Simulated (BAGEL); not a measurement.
**doublet [GeH2Cl2]−: levels of theory compared**

We compute a comparison of 6 runs (UHF/STO-3G, UHF/3-21G, ROHF/6-31G*, UHF/6-31G*, ROHF/def2-SVPD, UHF/def2-SVPD) of doublet [GeH2Cl2]−. 

The calculation is run with BAGEL 1.2.2.

2 further runs of the same task are left out: 2 set aside as unsound or not needed.

## (1) The system as given

[GeH2Cl2]− has 5 atoms, charge -1, and is taken as a doublet. As SMILES of the parent species, `[Cl][GeH2][Cl]`. The shape is that of a PBE0-D4/def2-TZVP optimisation. That shape belongs to the parent species and isn't relaxed for this state.

Bond lengths: Cl1–Ge2 2.140 Å, Ge2–Cl3 2.140 Å, Ge2–H4 1.528 Å, Ge2–H5 1.528 Å. Angles: Cl1–Ge2–Cl3 108.2°, Cl1–Ge2–H4 108.2°, Cl1–Ge2–H5 108.2°, Cl3–Ge2–H4 108.2°, Cl3–Ge2–H5 108.2°, H4–Ge2–H5 115.8°.

## (2) The energy at UHF/STO-3G (density fitting with qzvpp-jkfit) (run 1)

File calc.json:

```json
{ "bagel": [

{
  "title": "molecule",
  "basis": "sto-3g",
  "df_basis": "qzvpp-jkfit",
  "angstrom": true,
  "geometry": [
    { "atom": "Cl", "xyz": [      -1.771500,      -0.157700,       0.977200 ] },
    { "atom": "Ge", "xyz": [       0.027400,       0.080300,      -0.156400 ] },
    { "atom": "Cl", "xyz": [       1.579400,      -1.030200,       0.811000 ] },
    { "atom": "H", "xyz": [      -0.198900,      -0.525000,      -1.541400 ] },
    { "atom": "H", "xyz": [       0.413600,       1.558900,      -0.131900 ] }
  ]
},

{ "title": "uhf", "charge": -1, "nopen": 1 },

{ "title": "print", "file": "orbitals.molden", "orbitals": true }

]}
```

Run with:

```bash
$ BAGEL_NUM_THREADS=1 BAGEL calc.json > calc.out
```

The log of the run:

```text
* using 1 threads per process

  ===============================================================
  ===============================================================

  *** Geometry ***

  { "atom" : "Cl", "xyz" : [     -3.347650,     -0.298010,      1.846640 ] },
  { "atom" : "Ge", "xyz" : [      0.051778,      0.151745,     -0.295553 ] },
  { "atom" : "Cl", "xyz" : [      2.984633,     -1.946796,      1.532568 ] },
  { "atom" : "H", "xyz" : [     -0.375867,     -0.992106,     -2.912824 ] },
  { "atom" : "H", "xyz" : [      0.781591,      2.945894,     -0.249255 ] },

  Number of auxiliary basis functions:      558

  Since a DF basis is specified, we compute 2- and 3-index integrals:
    o Being stored without compression. Storage requirement is 0.006 GB

  Number of basis functions:       38
  Number of electrons      :       68

    * METHOD: MOLECULE                             0.16

  *** Open-shell HF ***

  === Nuclear Repulsion ===
   347.6002204613

      * DIIS with orbital gradients will be used.

  === UHF iteration (sto-3g) ===
      0      -2961.90762142          0.00856232           0.07
      1      -2961.93156006          0.00204508           0.06
      2      -2961.93406056          0.00077476           0.07
      3      -2961.93499216          0.00017744           0.06
      4      -2961.93520490          0.00008342           0.06
      5      -2961.93528612          0.00002987           0.06
      6      -2961.93529745          0.00000989           0.06
      7      -2961.93529909          0.00000176           0.06
      8      -2961.93529916          0.00000061           0.06
      9      -2961.93529917          0.00000013           0.07
     10      -2961.93529917          0.00000004           0.06
     11      -2961.93529917          0.00000001           0.06
     12      -2961.93529917          0.00000001           0.07
    * SCF iteration converged.

    * S^2 (UHF) is 0.7556

    * Permanent dipole moment:
           (   -0.153179,    -0.837286,     1.304517) a.u.

    * METHOD: UHF                                  0.93

    * METHOD: PRINT                                0.00

  ===============================================================
```

Run time: 1.4 s. Hardware: 1 thread of Intel Xeon 6975P-C (Granite Rapids), shared host; peak memory 0.083 GiB.

## (3) The energy at UHF/3-21G (density fitting with qzvpp-jkfit) (run 2)

File hf.json:

```json
{ "bagel": [

{
  "title": "molecule",
  "basis": "3-21g",
  "df_basis": "qzvpp-jkfit",
  "angstrom": true,
  "geometry": [
    { "atom": "Cl", "xyz": [   -1.771500,   -0.157700,    0.977200 ] },
    { "atom": "Ge", "xyz": [    0.027400,    0.080300,   -0.156400 ] },
    { "atom": "Cl", "xyz": [    1.579400,   -1.030200,    0.811000 ] },
    { "atom": "H", "xyz": [   -0.198900,   -0.525000,   -1.541400 ] },
    { "atom": "H", "xyz": [    0.413600,    1.558900,   -0.131900 ] }
  ]
},
{ "title": "uhf", "charge": -1, "nopen": 1 },
{ "title": "print", "file": "orbitals.molden", "orbitals": true }

]}
```

Run with:

```bash
$ BAGEL_NUM_THREADS=1 BAGEL hf.json > hf.out
```

The log of the run:

```text
* using 1 threads per process

  ===============================================================
  ===============================================================

  *** Geometry ***

  { "atom" : "Cl", "xyz" : [     -3.347650,     -0.298010,      1.846640 ] },
  { "atom" : "Ge", "xyz" : [      0.051778,      0.151745,     -0.295553 ] },
  { "atom" : "Cl", "xyz" : [      2.984633,     -1.946796,      1.532568 ] },
  { "atom" : "H", "xyz" : [     -0.375867,     -0.992106,     -2.912824 ] },
  { "atom" : "H", "xyz" : [      0.781591,      2.945894,     -0.249255 ] },

  Number of auxiliary basis functions:      558

  Since a DF basis is specified, we compute 2- and 3-index integrals:
    o Being stored without compression. Storage requirement is 0.012 GB

  Number of basis functions:       52
  Number of electrons      :       68

    * METHOD: MOLECULE                             0.18

  *** Open-shell HF ***

  === Nuclear Repulsion ===
   347.6002204613

      * DIIS with orbital gradients will be used.

  === UHF iteration (3-21g) ===
      0      -2981.02888209          0.01588632           0.10
      1      -2981.08050991          0.00589660           0.10
      2      -2981.08694505          0.00186719           0.09
      3      -2981.08802534          0.00041189           0.09
      4      -2981.08844650          0.00015581           0.09
      5      -2981.08865544          0.00006337           0.10
      6      -2981.08868883          0.00002842           0.10
      7      -2981.08869587          0.00000774           0.10
      8      -2981.08869620          0.00000101           0.09
      9      -2981.08869621          0.00000033           0.10
     10      -2981.08869621          0.00000016           0.10
     11      -2981.08869621          0.00000007           0.10
     12      -2981.08869621          0.00000004           0.09
     13      -2981.08869621          0.00000002           0.10
     14      -2981.08869621          0.00000002           0.10
     15      -2981.08869621          0.00000002           0.10
     16      -2981.08869621          0.00000002           0.11
     17      -2981.08869621          0.00000001           0.10
    * SCF iteration converged.

    * S^2 (UHF) is 0.7566

    * Permanent dipole moment:
           (   -0.114442,    -0.625493,     0.974597) a.u.

    * METHOD: UHF                                  1.88

    * METHOD: PRINT                                0.00

  ===============================================================
```

Wall time 2.4 s (1 thread of Intel Xeon 6975P-C (Granite Rapids), shared host); peak memory 0.1 GiB.

Runs 3 to 5 aren't shown in full; the table further down has their settings and results.

## (4) A single-point energy at UHF/def2-SVPD (density fitting with qzvpp-jkfit) (run 6)

calc.json: that of step 2 with these lines changed.

```diff
@@ -4,3 +4,3 @@
   "title": "molecule",
-  "basis": "sto-3g",
+  "basis": "def2-svpd.json",
   "df_basis": "qzvpp-jkfit",
@@ -16,5 +16,13 @@
 
-{ "title": "uhf", "charge": -1, "nopen": 1 },
+{
+  "title": "uhf",
+  "charge": -1,
+  "nopen": 1
+},
 
-{ "title": "print", "file": "orbitals.molden", "orbitals": true }
+{
+  "title": "print",
+  "file": "orbitals.molden",
+  "orbitals": true
+}
```

The basis set def2-SVPD is read from a file made from the Basis Set Exchange's data (not shown).

Run with:

```bash
$ BAGEL_NUM_THREADS=1 BAGEL calc.json > calc.out
```

The log of the run:

```text
* using 1 threads per process

  ===============================================================
  ===============================================================

  *** Geometry ***

  { "atom" : "Cl", "xyz" : [     -3.347650,     -0.298010,      1.846640 ] },
  { "atom" : "Ge", "xyz" : [      0.051778,      0.151745,     -0.295553 ] },
  { "atom" : "Cl", "xyz" : [      2.984633,     -1.946796,      1.532568 ] },
  { "atom" : "H", "xyz" : [     -0.375867,     -0.992106,     -2.912824 ] },
  { "atom" : "H", "xyz" : [      0.781591,      2.945894,     -0.249255 ] },

  Number of auxiliary basis functions:      558

  Since a DF basis is specified, we compute 2- and 3-index integrals:
    o Being stored without compression. Storage requirement is 0.052 GB

  Number of basis functions:      108
  Number of electrons      :       68

    * METHOD: MOLECULE                             0.24

  *** Open-shell HF ***

  === Nuclear Repulsion ===
   347.6002204613

      * DIIS with orbital gradients will be used.

  === UHF iteration (def2-svpd.json) ===
      0      -2994.90175766          0.01759773           0.25
      1      -2994.98886600          0.00880291           0.27
      2      -2995.00541972          0.00415802           0.31
      3      -2995.01012574          0.00083128           0.30
      4      -2995.01143444          0.00072460           0.30
      5      -2995.01216089          0.00055920           0.31
      6      -2995.01445389          0.00030781           0.29
      7      -2995.01523985          0.00017474           0.30
      8      -2995.01549368          0.00018896           0.26
      9      -2995.01592063          0.00012347           0.24
     10      -2995.01608330          0.00016546           0.25
     11      -2995.01623519          0.00004684           0.24
     12      -2995.01624722          0.00005119           0.24
     13      -2995.01625103          0.00001813           0.24
     14      -2995.01625190          0.00000483           0.24
     15      -2995.01625199          0.00000163           0.24
     16      -2995.01625205          0.00000071           0.24
     17      -2995.01625206          0.00000040           0.24
     18      -2995.01625206          0.00000031           0.24
     19      -2995.01625206          0.00000020           0.24
     20      -2995.01625206          0.00000007           0.24
     21      -2995.01625206          0.00000004           0.25
     22      -2995.01625206          0.00000002           0.24
     23      -2995.01625206          0.00000001           0.25
     24      -2995.01625206          0.00000001           0.24
    * SCF iteration converged.

    * S^2 (UHF) is 0.7526

    * Permanent dipole moment:
           (    0.221776,     1.211405,    -1.887335) a.u.

    * METHOD: UHF                                  6.66

    * METHOD: PRINT                                0.01

  ===============================================================
```

Wall time 7.5 s (1 thread of Intel Xeon 6975P-C (Granite Rapids), shared host); peak memory 0.18 GiB.

## (5) Overview of the runs

```csv
run,level,energy (Eh),⟨S²⟩,wall time
1,UHF/STO-3G (density fitting with qzvpp-jkfit),-2961.935299,0.756,1.4 s
2,UHF/3-21G (density fitting with qzvpp-jkfit),-2981.088696,0.757,2.4 s
3,"ROHF/6-31G* (density fitting with qzvpp-jkfit, spherical functions)",-2995.193790,0.750,3.9 s
4,"UHF/6-31G* (density fitting with qzvpp-jkfit, spherical functions)",-2995.195946,0.757,4.2 s
5,ROHF/def2-SVPD (density fitting with qzvpp-jkfit),-2995.015657,0.750,7.2 s
6,UHF/def2-SVPD (density fitting with qzvpp-jkfit),-2995.016252,0.753,7.5 s
```

## (6) What came out

| quantity | value |
| --- | --- |
| run 6: total energy | -2995.01625 Eh |
| run 6: ⟨S²⟩ | 0.753 |

What this shows: In run 1 the basis is minimal, so the values are rough. All runs together took 27 s, the longest 7.5 s.
